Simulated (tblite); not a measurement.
# HfHSF3 (SMILES [F][Hf]([F])([F])[SH]): GFN1-xTB

Aim: the vertical singlet–triplet gap of HfHSF3 at GFN1-xTB, from 2 runs. 

The results are computed with tblite 0.8.0.

5 further runs of the same task are left out: 5 set aside as unsound or not needed.

## (1) The molecule

HfHSF3: 6 atoms, total charge 0, spin state singlet. As SMILES, `[F][Hf]([F])([F])[SH]`. The shape is that of a PBE0-D4/def2-TZVP optimisation.

Bond lengths: F1–Hf2 1.892 Å, Hf2–F3 1.896 Å, Hf2–F4 1.896 Å, Hf2–S5 2.440 Å, S5–H6 1.348 Å. Angles: F1–Hf2–F3 111.3°, F1–Hf2–F4 111.4°, F1–Hf2–S5 107.1°, F3–Hf2–F4 107.4°, F3–Hf2–S5 109.9°, F4–Hf2–S5 109.8°, Hf2–S5–H6 91.5°.

## (2) Energy and gradient at GFN1-xTB

The input, run.py:

```python
# GFN1-xTB energy and gradient with ASE
import json
import numpy as np
from ase import Atoms
from tblite.ase import TBLite
from ase.units import Hartree
from ase.units import Debye

system = Atoms(
    symbols=["F", "Hf", "F", "F", "S", "H"],
    positions=[
        [-0.326800, -1.839600, 1.348800],
        [0.164200, -0.545500, 0.058600],
        [2.033300, -0.230700, 0.077700],
        [-0.299300, -1.102700, -1.692900],
        [-1.028800, 1.509800, 0.613400],
        [-0.500600, 2.144700, -0.451800],
    ],
)
start = system.get_positions()

system.calc = TBLite(
    method="GFN1-xTB",
    multiplicity=1,
    accuracy=0.1,
    spin_polarization=1.0,
    verbosity=0,
)
print(f"E: {system.get_potential_energy() / Hartree:.6f} Eh")
print(f"Dipole: {np.linalg.norm(system.get_dipole_moment()) / Debye:.4f} D")
print("Charges:", np.round(system.get_charges(), 4))
print("Forces (eV/angstrom):")
for a, F in zip(system, system.get_forces()):
    print(f"{a.symbol:<2} {F[0]:11.6f} {F[1]:11.6f} {F[2]:11.6f}")
json.dump(dict(energy=system.get_potential_energy(), forces=system.get_forces().tolist(), dipole=system.get_dipole_moment().tolist(), charges=system.get_charges().tolist(),
               symbols=system.get_chemical_symbols(), start=start.tolist(), final=system.positions.tolist()), open("results.json", "w"))
```

Command:

```
$ python run.py
```

Standard output:

```text
E: -21.003723 Eh
Dipole: 1.5675 D
Charges: [-0.4219  1.3986 -0.4299 -0.4302 -0.2833  0.1667]
Forces (eV/angstrom):
F     0.282797    0.783582   -0.760652
Hf    0.091951   -0.339826    0.051874
F    -1.145525   -0.123082   -0.022751
F     0.262486    0.406648    1.047275
S     0.672032   -0.733903   -0.538064
H    -0.163740    0.006581    0.222318
```

It took 0.27 s on 1 thread of Intel Xeon at 2.70GHz, shared host.

## (3) The triplet at the same level

The input, molecule.xyz:

```xyz
6

F     -0.326800    -1.839600     1.348800
Hf     0.164200    -0.545500     0.058600
F      2.033300    -0.230700     0.077700
F     -0.299300    -1.102700    -1.692900
S     -1.028800     1.509800     0.613400
H     -0.500600     2.144700    -0.451800
```

The input, xtb_job.py:

```python
import json
import numpy as np
from tblite.interface import Calculator
from tblite.interface import symbols_to_numbers

symbols = list(map(str, np.loadtxt("molecule.xyz", skiprows=2, usecols=0, dtype=str, ndmin=1)))
numbers = np.array(symbols_to_numbers(symbols))
positions = np.loadtxt("molecule.xyz", skiprows=2, usecols=(1, 2, 3), ndmin=2) / 0.52917721

calculator = Calculator("GFN1-xTB", numbers, positions, charge=0, uhf=2)
calculator.set("accuracy", 0.1)
calculator.add("spin-polarization", 1.0)
wfn = calculator.singlepoint()

print(f"total energy: {wfn.get('energy'):.8f} Eh")
eps = np.atleast_2d(wfn.get("orbital-energies")) * 27.211386
occ = np.atleast_2d(wfn.get("orbital-occupations"))
filled = occ.sum(axis=0) if eps.shape[0] == 1 else occ[0]
homo = np.nonzero(filled > 0.5)[0].max()
print(f"HOMO {eps[0, homo]:.4f} eV")
if homo + 1 < eps.shape[1]:
    print(f"LUMO {eps[0, homo + 1]:.4f} eV, gap {eps[0, homo + 1] - eps[0, homo]:.4f} eV")
mu = wfn.get("dipole") * 2.541746
print(f"dipole: {np.linalg.norm(mu):.4f} D, components " + " ".join(f"{c:.4f}" for c in mu))
q = wfn.get("charges")
g = wfn.get("gradient")
print("atom     charge      dE/dx        dE/dy        dE/dz   (Eh/bohr)")
for i, s in enumerate(symbols):
    print(f"{s:<2}{i + 1:<3} {q[i]:9.4f} {g[i, 0]:12.7f} {g[i, 1]:12.7f} {g[i, 2]:12.7f}")
print(f"gradient norm {np.linalg.norm(g):.6f} Eh/bohr")
out = {k: np.asarray(wfn.get(k)).tolist() for k in ("energy", "gradient", "charges", "dipole", "orbital-energies", "orbital-occupations")}
out.update(symbols=symbols, positions=(positions * 0.529177210903).tolist())
json.dump(out, open("results.json", "w"))
```

Command:

```
$ python xtb_job.py
```

Standard output:

```text
------------------------------------------------------------
  cycle        total energy    energy error   density error
------------------------------------------------------------
      1     -19.81830749442  -1.9849479E+01   6.4506987E-01
      2     -20.70331313409  -8.8500564E-01   3.4005631E-01
      3     -20.69018662544   1.3126509E-02   3.1852635E-01
      4     -20.81445451010  -1.2426788E-01   1.9226574E-01
      5     -20.73635801934   7.8096491E-02   2.0756002E-01
      6     -20.84417388132  -1.0781586E-01   9.1513385E-02
      7     -20.84425336903  -7.9487713E-05   8.9231107E-02
      8     -20.85665539834  -1.2402029E-02   5.3456660E-02
      9     -20.85933296980  -2.6775715E-03   4.0963819E-02
     10     -20.86334791009  -4.0149403E-03   5.6420999E-03
     11     -20.86323431548   1.1359462E-04   9.4675950E-03
     12     -20.86282653807   4.0777740E-04   1.5858047E-02
     13     -20.86342359259  -5.9705451E-04   3.3603712E-03
     14     -20.86340784921   1.5743379E-05   4.2265718E-03
     15     -20.86345175208  -4.3902875E-05   8.2265715E-04
     16     -20.86345336513  -1.6130475E-06   1.7231326E-04
     17     -20.86345343750  -7.2373027E-08   5.1104322E-05
     18     -20.86345343841  -9.0600949E-10   4.3820319E-05
     19     -20.86345344317  -4.7603343E-09   8.0036109E-06
     20     -20.86345344332  -1.4753709E-10   1.7320191E-06
------------------------------------------------------------

 total:                                   0.017 sec
total energy: -20.86345344 Eh
HOMO -8.4757 eV
LUMO -8.4265 eV, gap 0.0492 eV
dipole: 5.2353 D, components -1.8741 4.8884 -0.0087
atom     charge      dE/dx        dE/dy        dE/dz   (Eh/bohr)
F 1     -0.4325    0.0025020    0.0012575   -0.0038283
Hf2      1.2053   -0.0139735    0.0191964    0.0084740
F 3     -0.4416    0.0033150   -0.0034980   -0.0019196
F 4     -0.4422    0.0027694   -0.0037078   -0.0023522
S 5     -0.0836    0.0010048   -0.0127730    0.0054318
H 6      0.1947    0.0043823   -0.0004751   -0.0058057
gradient norm 0.030963 Eh/bohr
```

Wall time 0.26 s (1 thread of Intel Xeon at 2.70GHz, shared host).

## (4) What came out

Level: GFN1-xTB.

```
                                        quantity         value
                           singlet: total energy  -21.00372 Eh
                          singlet: dipole moment        1.57 D
               singlet: largest force on an atom    1.154 eV/Å
                           triplet: total energy  -20.86345 Eh
                          triplet: dipole moment        5.24 D
  triplet: HOMO energy (as the program lists it)      -8.48 eV
  triplet: LUMO energy (as the program lists it)      -8.43 eV
               triplet: largest force on an atom    1.296 eV/Å
vertical energy of the triplet above the singlet      3.817 eV
```

At this shape the triplet lies 3.82 eV (368 kJ/mol) above the singlet. The largest force (singlet) is 1.15 eV/Å: the shape isn't a stationary point for this species at this level. Mulliken charges (singlet) run from -0.43 on F4 to +1.40 on Hf2. Mulliken charges (triplet) run from -0.44 on F4 to +1.21 on Hf2.
